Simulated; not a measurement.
# BaGe6: a trial structure relaxed, part 2 of 3

Aim: relax BaGe6 from this start, CaB6 type (Pm-3m, No. 221), and see where it ends.

DFT PBE, scalar-relativistic, plane waves, PAW.

## (3) Coarse relaxation

input.yaml reads:

```yaml
crystal:
  lattice:
    - [5.4474119197, 0.0, 0.0]
    - [0.0, 5.4474119197, 0.0]
    - [0.0, 0.0, 5.4474119197]
  atoms:
    - { symbol: Ba, position: [0.0, 0.0, 0.0] }
    - { symbol: Ge, position: [0.5, 0.5, 0.2] }
    - { symbol: Ge, position: [0.5, 0.5, 0.8] }
    - { symbol: Ge, position: [0.2, 0.5, 0.5] }
    - { symbol: Ge, position: [0.8, 0.5, 0.5] }
    - { symbol: Ge, position: [0.5, 0.2, 0.5] }
    - { symbol: Ge, position: [0.5, 0.8, 0.5] }
basis:
  ecutwfc: 420
kpoints:
  mp_grid: { grid: [4, 4, 4] }
hamiltonian:
  xc: pbe
scf:
  occupations: { method: gaussian, width: 0.1 }
  lower_state_search: "off"
output:
  forces: true
  stress: true
  eigenvalues: true
relax:
  adjacent_minimum: "off"
  f_tol: 0.04
  max_steps: 70
  cell: { stress_tol: 0.4 }
```

Run with:

```sh
> dft run input.yaml --threads 1 --pin off --max-ram 2560MiB --backend cpu --events-out ev --progress --plain --runs-dir out
```

Standard output:

```text
Warning: RAYON_NUM_THREADS=1 ignored (pool sized by the plan → 1); use --threads N
Engine: dft, aarch64-unknown-linux-gnu
Pseudopotentials: kind: paw
Pseudopotential: Ba, paw, valence charge 10, recommended cutoff 420 eV (normal), Ba.paw
Pseudopotential: Ge, paw, valence charge 14, recommended cutoff 420 eV (normal), Ge.paw
Functional definition: PBE
  parameter kappa = 0.804
  parameter beta = 0.06672455060314922
  exchange = pbe_x(kappa = kappa, mu = beta*pi^2/3)
  correlation = pbe_c(beta = beta)
Crystal: 7 atoms, lattice volume = 161.648 Å³
Basis set: ecut = 420 eV, 3119 PW (Γ), exchange–correlation on 80×80×80 points (8 copies of the dense FFT grid, shifted against one another)
Bands: 57, of which v1, the nominal top of the filled ones, is band 47 counted from 1 (46 counted from 0)
Symmetry: 48 space group operations
Space group: Pm-3m (ITA 221), of the structure as read, at distance tolerance 5.4e-5 Å
k-points: 10 of 64
Non-local potential: Ba, projectors of the file, l = 0: 3, l = 1: 2, l = 2: 2, l = 3: 2
Non-local potential: Ge, projectors of the file, l = 0: 2, l = 1: 2, l = 2: 3, l = 3: 1
PAW form: soft (Blöchl's): semilocal exchange-correlation on the pseudo side does not see the compensation charge
PAW one-centre angular grid: Ba, 194 points (default); XC on 64 Gauss nodes
PAW one-centre angular grid: Ge, 590 points (default); XC on 64 Gauss nodes
Initial density: superposition of atomic densities (neutral atoms: chi_scale 0, normalization atom), corrected by the library's trained network
Initial wavefunctions: pseudopotential atomic-orbital guess
Functional: x = pbe(κ = 0.804, μ = 0.2195149727645171), c = pbe(β = 0.06672455060314922)
SCF iter   1: F=—  HF=-31710.546480 eV  |F-HF|=—  |Δ(HF+E_count)|=         —  Δρ=5.73e-3  dr2=2.52e-1  ethr=1.77e-3  ⟨swp⟩=6.9  Hψ=2481  notcnv=0  defer=4
preconditioner: auto → LDOS  [insulator: Δε(μ)=0.232 eV  Ē_g=21.910 eV  σ=0.100 eV  W_gap=0.84  n_scr=32 (ndim 8)  ℏωp=28.0 eV  f_vac=0.021  D(μ)=2.86/eV (n_scr^D=18)  ε∞_Penn≈2.6  β→1.0]
SCF iter   2: F=—  HF=-31710.481726 eV  |F-HF|=—  |Δ(HF+E_count)|=   6.48e-2  Δρ=1.89e-3  dr2=9.84e-3  ethr=2.68e-4  ⟨swp⟩=3.0  Hψ=910  notcnv=0  defer=25
SCF iter   3: F=—  HF=-31710.482571 eV  |F-HF|=—  |Δ(HF+E_count)|=   8.45e-4  Δρ=1.34e-3  dr2=7.74e-3  ethr=1.05e-5  ⟨swp⟩=2.1  Hψ=1032  notcnv=0  defer=25
SCF iter   4: F=—  HF=-31710.480197 eV  |F-HF|=—  |Δ(HF+E_count)|=   2.37e-3  Δρ=1.88e-4  dr2=8.15e-5  ethr=8.24e-6  ⟨swp⟩=2.2  Hψ=987  notcnv=0  defer=25
SCF iter   5: F=—  HF=-31710.480258 eV  |F-HF|=—  |Δ(HF+E_count)|=   6.10e-5  Δρ=4.36e-5  dr2=3.03e-6  ethr=8.67e-8  ⟨swp⟩=2.0  Hψ=1034  notcnv=0  defer=25
SCF iter   6: F=—  HF=-31710.480260 eV  |F-HF|=—  |Δ(HF+E_count)|=   2.44e-6  Δρ=1.92e-5  dr2=3.74e-7  ethr=3.22e-9  ⟨swp⟩=2.0  Hψ=1010  notcnv=0  defer=25
SCF iter   7: F=-31710.480260 eV  HF=-31710.480260 eV  |F-HF|=4.59e-8  |Δ(HF+E_count)|=   1.99e-7  Δρ=3.87e-6  dr2=1.26e-8  ethr=1.06e-10  ⟨swp⟩=11.2  Hψ=2817  notcnv=0
SCF 1 converged in 7 iterations: F = -31710.480260 eV  dr2 = 1.26e-8
relax step   1: F+E_penalty+E_count = -31710.48026010 eV  Δ(F+E_penalty+E_count) = +0.000e0 eV  max|allowed force component| = 4.615e0 eV/Å  Δτ_max = 0.0000 Å  P = +31.361 GPa  Ω = 161.648 Å³  (7 SCF iters, dr2 threshold 1.00e-7 eV, accepted)
Crystal: 7 atoms, lattice volume = 186.225 Å³
Basis set: ecut = 420 eV, 3743 PW (Γ), exchange–correlation on 80×80×80 points (8 copies of the dense FFT grid, shifted against one another)
Initial density: handed on by an earlier stage of this run
Initial wavefunctions: those handed on with the density
iter 1 solved again at ethr=1.52e-4 eV; its pass at ethr=3.10e-3 eV (dr2=1.43e-1 eV) is discarded
SCF iter   1: F=—  HF=-31714.469076 eV  |F-HF|=—  |Δ(HF+E_count)|=         —  Δρ=7.18e-3  dr2=1.45e-1  ethr=1.52e-4  ⟨swp⟩=1.9  Hψ=3131  notcnv=0
preconditioner: auto → LDOS  [insulator: Δε(μ)=0.241 eV  Ē_g=21.202 eV  σ=0.100 eV  W_gap=0.56  n_scr=32 (ndim 8)  ℏωp=26.1 eV  f_vac=0.052  D(μ)=4.23/eV (n_scr^D=26)  ε∞_Penn≈2.5  β→1.0]
SCF iter   2: F=—  HF=-31714.456108 eV  |F-HF|=—  |Δ(HF+E_count)|=   1.30e-2  Δρ=3.70e-3  dr2=4.91e-2  ethr=1.52e-4  ⟨swp⟩=3.1  Hψ=1205  notcnv=0
SCF iter   3: F=—  HF=-31714.441755 eV  |F-HF|=—  |Δ(HF+E_count)|=   1.44e-2  Δρ=1.23e-3  dr2=6.62e-3  ethr=5.23e-5  ⟨swp⟩=2.1  Hψ=1131  notcnv=0
SCF iter   4: F=—  HF=-31714.439943 eV  |F-HF|=—  |Δ(HF+E_count)|=   1.81e-3  Δρ=2.85e-4  dr2=1.86e-4  ethr=7.04e-6  ⟨swp⟩=2.1  Hψ=1035  notcnv=0
SCF iter   5: F=—  HF=-31714.440189 eV  |F-HF|=—  |Δ(HF+E_count)|=   2.47e-4  Δρ=1.03e-4  dr2=1.26e-5  ethr=1.98e-7  ⟨swp⟩=2.0  Hψ=1040  notcnv=0
SCF iter   6: F=—  HF=-31714.440177 eV  |F-HF|=—  |Δ(HF+E_count)|=   1.26e-5  Δρ=2.82e-5  dr2=1.06e-6  ethr=1.34e-8  ⟨swp⟩=2.0  Hψ=1035  notcnv=0
SCF iter   7: F=-31714.440178 eV  HF=-31714.440178 eV  |F-HF|=5.58e-8  |Δ(HF+E_count)|=   1.14e-6  Δρ=5.62e-6  dr2=4.55e-8  ethr=7.45e-10  ⟨swp⟩=7.4  Hψ=2799  notcnv=0
SCF 2 converged in 7 iterations: F = -31714.440178 eV  dr2 = 4.55e-8
relax step   2: F+E_penalty+E_count = -31714.44017780 eV  Δ(F+E_penalty+E_count) = -3.960e0 eV  max|allowed force component| = 1.674e0 eV/Å  Δτ_max = 0.0274 Å  P = +15.653 GPa  Ω = 186.225 Å³  energy of the carried Pulay correction = -5.322e-3 eV  (7 SCF iters, dr2 threshold 7.00e-7 eV, accepted)
Crystal: 7 atoms, lattice volume = 213.424 Å³
Basis set: ecut = 420 eV, 4139 PW (Γ), exchange–correlation on 80×80×80 points (8 copies of the dense FFT grid, shifted against one another)
iter 1 solved again at ethr=7.58e-5 eV; its pass at ethr=3.10e-3 eV (dr2=7.12e-2 eV) is discarded
SCF iter   1: F=—  HF=-31716.300430 eV  |F-HF|=—  |Δ(HF+E_count)|=         —  Δρ=4.33e-3  dr2=7.21e-2  ethr=7.58e-5  ⟨swp⟩=2.0  Hψ=3419  notcnv=0
preconditioner: auto → LDOS  [insulator: Δε(μ)=0.106 eV  Ē_g=20.691 eV  σ=0.100 eV  W_gap=0.50  n_scr=56 (ndim 8)  ℏωp=24.4 eV  f_vac=0.088  D(μ)=2.81/eV (n_scr^D=18)  ε∞_Penn≈2.4  β→1.0]
SCF iter   2: F=—  HF=-31716.289385 eV  |F-HF|=—  |Δ(HF+E_count)|=   1.10e-2  Δρ=1.15e-3  dr2=8.93e-3  ethr=7.58e-5  ⟨swp⟩=3.2  Hψ=974  notcnv=0  defer=3
SCF iter   3: F=—  HF=-31716.288493 eV  |F-HF|=—  |Δ(HF+E_count)|=   8.92e-4  Δρ=3.97e-4  dr2=9.89e-4  ethr=9.50e-6  ⟨swp⟩=2.3  Hψ=1025  notcnv=0  defer=3
SCF iter   4: F=—  HF=-31716.288384 eV  |F-HF|=—  |Δ(HF+E_count)|=   1.08e-4  Δρ=2.58e-4  dr2=4.15e-4  ethr=1.05e-6  ⟨swp⟩=2.0  Hψ=1035  notcnv=0  defer=3
SCF iter   5: F=—  HF=-31716.288411 eV  |F-HF|=—  |Δ(HF+E_count)|=   2.67e-5  Δρ=8.23e-5  dr2=4.97e-5  ethr=4.41e-7  ⟨swp⟩=2.0  Hψ=894  notcnv=0  defer=3
SCF iter   6: F=—  HF=-31716.288401 eV  |F-HF|=—  |Δ(HF+E_count)|=   1.02e-5  Δρ=2.51e-5  dr2=4.82e-6  ethr=5.29e-8  ⟨swp⟩=2.3  Hψ=1036  notcnv=0  defer=3
SCF iter   7: F=-31716.288400 eV  HF=-31716.288400 eV  |F-HF|=1.64e-7  |Δ(HF+E_count)|=   6.36e-7  Δρ=5.03e-6  dr2=2.05e-7  ethr=7.45e-10  ⟨swp⟩=6.7  Hψ=3286  notcnv=0
SCF 3 converged in 7 iterations: F = -31716.288400 eV  dr2 = 2.05e-7
relax step   3: F+E_penalty+E_count = -31716.28840012 eV  Δ(F+E_penalty+E_count) = -1.848e0 eV  max|allowed force component| = 4.436e-1 eV/Å  Δτ_max = 0.0119 Å  P = +5.955 GPa  Ω = 213.424 Å³  energy of the carried Pulay correction = -1.041e-2 eV  (7 SCF iters, dr2 threshold 7.00e-7 eV, accepted)
[... 11 lines left out ...]
relax step   4: F+E_penalty+E_count = -31716.71056628 eV  Δ(F+E_penalty+E_count) = -4.222e-1 eV  max|allowed force component| = 6.441e-2 eV/Å  Δτ_max = 0.0037 Å  P = +0.592 GPa  Ω = 234.530 Å³  energy of the carried Pulay correction = -1.388e-2 eV  (6 SCF iters, dr2 threshold 7.00e-7 eV, accepted)
[... 8 lines left out ...]
relax step   5: F+E_penalty+E_count = -31716.71509853 eV  Δ(F+E_penalty+E_count) = -4.532e-3 eV  max|allowed force component| = 2.015e-2 eV/Å  Δτ_max = 0.0007 Å  P = -0.002 GPa  Ω = 237.113 Å³  energy of the carried Pulay correction = -1.428e-2 eV  (4 SCF iters, dr2 threshold 7.00e-7 eV, accepted)
[... 14 lines left out ...]
relax step   6: F+E_penalty+E_count = -31716.92373527 eV  Δ(F+E_penalty+E_count) = -2.086e-1 eV  max|allowed force component| = 7.273e-3 eV/Å  Δτ_max = 0.0000 Å  P = +1.634 GPa  Ω = 237.113 Å³  stress off target by 1.63e0 GPa  SCF on the basis re-selected at this cell (its energy is not comparable with the rows above)  (9 SCF iters)
[... 12 lines left out ...]
relax step   7: F+E_penalty+E_count = -31716.97179677 eV  Δ(F+E_penalty+E_count) = -4.806e-2 eV  max|allowed force component| = 6.756e-2 eV/Å  Δτ_max = 0.0005 Å  P = +0.564 GPa  Ω = 244.344 Å³  energy of the carried Pulay correction = -8.379e-4 eV  (6 SCF iters, dr2 threshold 7.00e-7 eV, accepted)
[... 11 lines left out ...]
relax step   8: F+E_penalty+E_count = -31716.97992709 eV  Δ(F+E_penalty+E_count) = -8.130e-3 eV  max|allowed force component| = 2.241e-2 eV/Å  Δτ_max = 0.0053 Å  P = -0.016 GPa  Ω = 249.219 Å³  energy of the carried Pulay correction = -1.615e-3 eV  (6 SCF iters, dr2 threshold 7.00e-7 eV, accepted)
iter 1 solved again at ethr=7.63e-6 eV; its pass at ethr=3.10e-3 eV (dr2=7.17e-3 eV) is discarded
SCF iter   1: F=—  HF=-31716.873743 eV  |F-HF|=—  |Δ(HF+E_count)|=         —  Δρ=1.05e-3  dr2=1.82e-3  ethr=7.63e-6  ⟨swp⟩=2.2  Hψ=3312  notcnv=0
preconditioner: auto → LDOS  [insulator: Δε(μ)=0.123 eV  Ē_g=6.605 eV  σ=0.100 eV  W_gap=0.56  n_scr=56 (ndim 8)  ℏωp=12.0 eV  f_vac=0.117  D(μ)=3.20/eV (n_scr^D=18)  ε∞_Penn≈4.3  β→1.0]
SCF iter   2: F=—  HF=-31716.981582 eV  |F-HF|=—  |Δ(HF+E_count)|=   1.08e-1  Δρ=3.03e-4  dr2=1.69e-3  ethr=1.94e-6  ⟨swp⟩=2.7  Hψ=789  notcnv=0
SCF iter   3: F=—  HF=-31716.980229 eV  |F-HF|=—  |Δ(HF+E_count)|=   1.35e-3  Δρ=1.84e-4  dr2=2.91e-4  ethr=1.80e-6  ⟨swp⟩=2.0  Hψ=672  notcnv=0
SCF iter   4: F=—  HF=-31716.980248 eV  |F-HF|=—  |Δ(HF+E_count)|=   1.90e-5  Δρ=1.49e-4  dr2=1.75e-4  ethr=3.10e-7  ⟨swp⟩=1.0  Hψ=570  notcnv=0
SCF iter   5: F=—  HF=-31716.981194 eV  |F-HF|=—  |Δ(HF+E_count)|=   9.46e-4  Δρ=3.17e-5  dr2=5.25e-6  ethr=1.86e-7  ⟨swp⟩=2.0  Hψ=666  notcnv=0
SCF iter   6: F=—  HF=-31716.981077 eV  |F-HF|=—  |Δ(HF+E_count)|=   1.17e-4  Δρ=6.10e-6  dr2=3.68e-7  ethr=5.59e-9  ⟨swp⟩=2.0  Hψ=697  notcnv=0
SCF iter   7: F=—  HF=-31716.981077 eV  |F-HF|=—  |Δ(HF+E_count)|=   8.07e-8  Δρ=3.85e-6  dr2=1.40e-7  ethr=3.91e-10  ⟨swp⟩=2.0  Hψ=1027  notcnv=0
SCF iter   8: F=—  HF=-31716.981077 eV  |F-HF|=—  |Δ(HF+E_count)|=   1.23e-8  Δρ=1.87e-6  dr2=5.53e-8  ethr=1.49e-10  ⟨swp⟩=2.4  Hψ=1033  notcnv=0
SCF iter   9: F=-31716.981077 eV  HF=-31716.981077 eV  |F-HF|=6.18e-10  |Δ(HF+E_count)|=   5.12e-9  Δρ=2.59e-7  dr2=1.00e-9  ethr=4.77e-12  ⟨swp⟩=3.8  Hψ=2180  notcnv=0
SCF 9 converged in 9 iterations: F = -31716.981077 eV  dr2 = 1.00e-9
relax step   9: F+E_penalty+E_count = -31716.98107724 eV  Δ(F+E_penalty+E_count) = -1.150e-3 eV  max|allowed force component| = 2.258e-2 eV/Å  Δτ_max = 0.0000 Å  P = -0.028 GPa  Ω = 249.219 Å³  stress off target by 2.78e-2 GPa  SCF on the basis re-selected at this cell (its energy is not comparable with the rows above)  (9 SCF iters)
basis re-selected at this cell: Δ(F+E_penalty+E_count) = -1.150e-3 eV, ΔP = -0.012 GPa vs the last step (what re-selecting the basis moved, of the pressure what is left beyond the Pulay correction that the steps carried, after the strain that the cell walked since its last selection, with what the two solves' SCF thresholds leave and, on support functions, any second-order correction that the steps lacked; it is no measure of the basis error at this ecutwfc). This SCF's stress stands 2.78e-2 GPa from its target on what of the cell is left free (relax.cell.stress_tol is 4.00e-1 GPa) and its largest allowed force component is 2.26e-2 eV/Å (relax.f_tol is 4.00e-2 eV/Å): within both
SCF converged after 9 iterations
Free energy (F): -31716.981077 eV
Harris-Foulkes:  -31716.981077 eV  (|F-HF|=6.18e-10)
Internal energy: -31716.964634 eV  (E = F + TS)
E sigma→0 (E₀):  -31716.972855 eV
Entropy (-TS):   -0.016443 eV (-2.349 meV/atom)
Fermi energy:    6.000716 eV
--- Per-component energies (eV) ---
  E_band       = -1224.301462
  E_kinetic    = 824.851420
  E_local      = -19818.762775  (includes V_loc(G=0)·N_el)
  E_nonlocal   = 2550.495565
  E_hartree    = 8807.282214
  E_xc         = -617.365290
  E_vxc        = -516.751985  (∫ρ·V_xc dr)
  E_paw        = -17325.845439  (= ΣΔE_a)
  E_vpaw       = -1878.696511  (= ΣTr[D̂ρ^β])
  E_aug_tail   = 0.002044  (compensation charges beyond the density's cutoff)
  E_ewald      = -6137.622373
  E_smearing   = -0.016443  (= −TS)
  E_closure    = -0.000000  (closes the sum)
  Σ components = -31716.981077   (vs F -31716.981077, Δ=0.00e0)
--- Forces (eV/Å), atoms counted from 1 ---
  atom   1  Ba     0.00000000     0.00000000     0.00000000
  atom   2  Ge     0.00000000     0.00000000    -0.02257662
  atom   3  Ge    -0.00000000     0.00000000     0.02257662
  atom   4  Ge    -0.02257662     0.00000000    -0.00000000
  atom   5  Ge     0.02257662    -0.00000000     0.00000000
  atom   6  Ge     0.00000000    -0.02257662     0.00000000
  atom   7  Ge     0.00000000     0.02257662    -0.00000000
  max |Σ_I F_I| component: 5.90e-17 eV/Å
--- Stress (GPa, compression-positive) ---
       -0.027756      -0.000000       0.000000
       -0.000000      -0.027756       0.000000
        0.000000       0.000000      -0.027756
  P = ⅓ Tr σ = -0.0278 GPa (-0.278 kbar)
--- Band table (eV; the first three rows and the last of 10) ---
  k-point 0: bands = ["-24.5281", "-19.1744", "-19.0657", "-19.0657", "-19.0304", "-19.0304", "-19.0304", "-19.0052", "-19.0052", "-19.0052", "-18.9883", "-18.9883", "-18.9883", "-18.9609", "-18.9609", "-18.9559", "-18.9189", "-18.9189", "-18.9189", "-18.8965", "-18.8965", "-18.8923", "-18.8923", "-18.8923", "-18.8730", "-18.8407", "-18.8407", "-18.8407", "-18.8263", "-18.8263", "-18.8263", "-9.5785", "-9.5785", "-9.5785", "-6.4034", "-2.6695", "-2.6695", "-1.8636", "-1.8636", "-1.8636", "0.4026", "4.1657", "4.1657", "4.1657", "5.4808", "5.4808", "5.4808", "5.6634", "5.6634", "5.6634", "6.2323", "6.7776", "6.7776", "7.5972", "7.5972", "7.5972", "8.9143"]
  k-point 1: bands = ["-24.5280", "-19.1638", "-19.0860", "-19.0657", "-19.0374", "-19.0374", "-19.0197", "-19.0160", "-19.0160", "-19.0069", "-18.9876", "-18.9652", "-18.9652", "-18.9611", "-18.9582", "-18.9571", "-18.9212", "-18.9212", "-18.9148", "-18.8990", "-18.8968", "-18.8965", "-18.8853", "-18.8853", "-18.8706", "-18.8437", "-18.8437", "-18.8415", "-18.8334", "-18.8334", "-18.8263", "-9.5815", "-9.5782", "-9.5782", "-6.2965", "-3.4910", "-2.6632", "-1.8361", "-1.8361", "-1.2256", "1.1200", "3.5280", "3.5280", "4.2049", "4.7214", "5.0623", "5.4522", "5.4522", "6.4906", "6.7185", "6.7185", "7.0367", "7.3924", "7.4494", "7.7223", "7.9435", "7.9435"]
  k-point 2: bands = ["-24.5280", "-19.1472", "-19.1085", "-19.0657", "-19.0444", "-19.0444", "-19.0184", "-19.0184", "-19.0129", "-19.0083", "-18.9868", "-18.9613", "-18.9604", "-18.9533", "-18.9494", "-18.9494", "-18.9247", "-18.9247", "-18.9085", "-18.9038", "-18.9010", "-18.8965", "-18.8688", "-18.8678", "-18.8678", "-18.8607", "-18.8607", "-18.8423", "-18.8370", "-18.8370", "-18.8263", "-9.5846", "-9.5779", "-9.5779", "-6.1659", "-3.9916", "-2.6570", "-1.8077", "-1.8077", "-0.9803", "2.5333", "3.1559", "3.1559", "3.6249", "4.2466", "4.7969", "5.2649", "5.3419", "5.3419", "7.2077", "7.5965", "7.9967", "7.9967", "8.0109", "8.1649", "8.5462", "8.5462"]
  k-point 9: bands = ["-24.5279", "-19.1019", "-19.1019", "-19.1019", "-19.0765", "-19.0765", "-19.0765", "-18.9679", "-18.9616", "-18.9616", "-18.9616", "-18.9494", "-18.9494", "-18.9258", "-18.9246", "-18.9246", "-18.9246", "-18.9239", "-18.9239", "-18.9239", "-18.9131", "-18.9131", "-18.9131", "-18.9083", "-18.9083", "-18.8614", "-18.8508", "-18.8508", "-18.8508", "-18.8142", "-18.8142", "-9.5819", "-9.5819", "-9.5819", "-5.5331", "-3.9366", "-3.9366", "-3.9366", "1.9636", "1.9636", "2.3713", "2.3713", "2.3713", "2.9772", "2.9772", "2.9772", "6.4839", "6.5711", "7.1136", "7.1136", "7.1136", "7.6244", "7.6244", "7.6244", "7.7403", "7.7403", "8.3398"]
--- Relaxed structure (7 steps of the walk, 7 accepted, 2 SCFs on fresh bases) ---
  F+E_penalty+E_count = -31716.98107724 eV   max|allowed force component| = 2.258e-2 eV/Å   (the final SCF, on the basis selected at the relaxed cell)
  cell:  # Å, volume = 249.2192 Å³
    - [6.29303978212129, 3.4666738998970245e-33, 2.9530925813937618e-33]
    - [4.3654412072777355e-33, 6.29303978212129, -1.6691392851356043e-33]
    - [2.4395112628904986e-33, -1.6691392851356043e-33, 6.29303978212129]
  atoms:
    - { symbol: Ba, position: [5.956704328691865e-19, -2.4452342351670764e-19, 1.9050080669324874e-19] }
    - { symbol: Ge, position: [0.5, 0.5, 0.19285106769826718] }
    - { symbol: Ge, position: [0.5, 0.5, 0.807148932301733] }
    - { symbol: Ge, position: [0.19285106769826718, 0.5, 0.5] }
    - { symbol: Ge, position: [0.807148932301733, 0.5, 0.5] }
    - { symbol: Ge, position: [0.5, 0.19285106769826718, 0.5] }
    - { symbol: Ge, position: [0.5, 0.807148932301733, 0.5] }
```

Run time: 2.4 min. Hardware: 1 thread of Arm Neoverse N1, shared host; peak memory 0.52 GiB.

Relaxation path:

```csv
step,E - E(step 1) (eV/cell),largest force component (eV/Å),pressure (GPa),volume (Å³)
1,0.0000,4.6153,31.36,161.65
2,-3.9599,1.6740,15.65,186.23
3,-5.8081,0.4436,5.96,213.42
4,-6.2303,0.0644,0.59,234.53
5,-6.2348,0.0201,0.00,237.11
6,-6.4435,0.0073,1.63,237.11
7,-6.4915,0.0676,0.56,244.34
8,-6.4997,0.0224,-0.02,249.22
9,-6.5008,0.0226,-0.03,249.22
```

Step 1 is the start. Steps 6, 9 each repeat the geometry before them on a plane-wave basis chosen anew, so the energy can jump there without any move.

|  | before | after | change |
| --- | --- | --- | --- |
| a (Å) | 5.447 | 6.293 | +15.5 % |
| b (Å) | 5.447 | 6.293 | +15.5 % |
| c (Å) | 5.447 | 6.293 | +15.5 % |
| volume (Å³/atom) | 23.09 | 35.60 | +54.2 % |
| shortest distance (Å) | 2.179 | 2.427 | +11.4 % |
| space group (0.01 Å) | Pm-3m | Pm-3m | same |

The run keeps the 48 symmetry operations of the start, so it could not have lowered the symmetry.

[end of part 2 of 3]
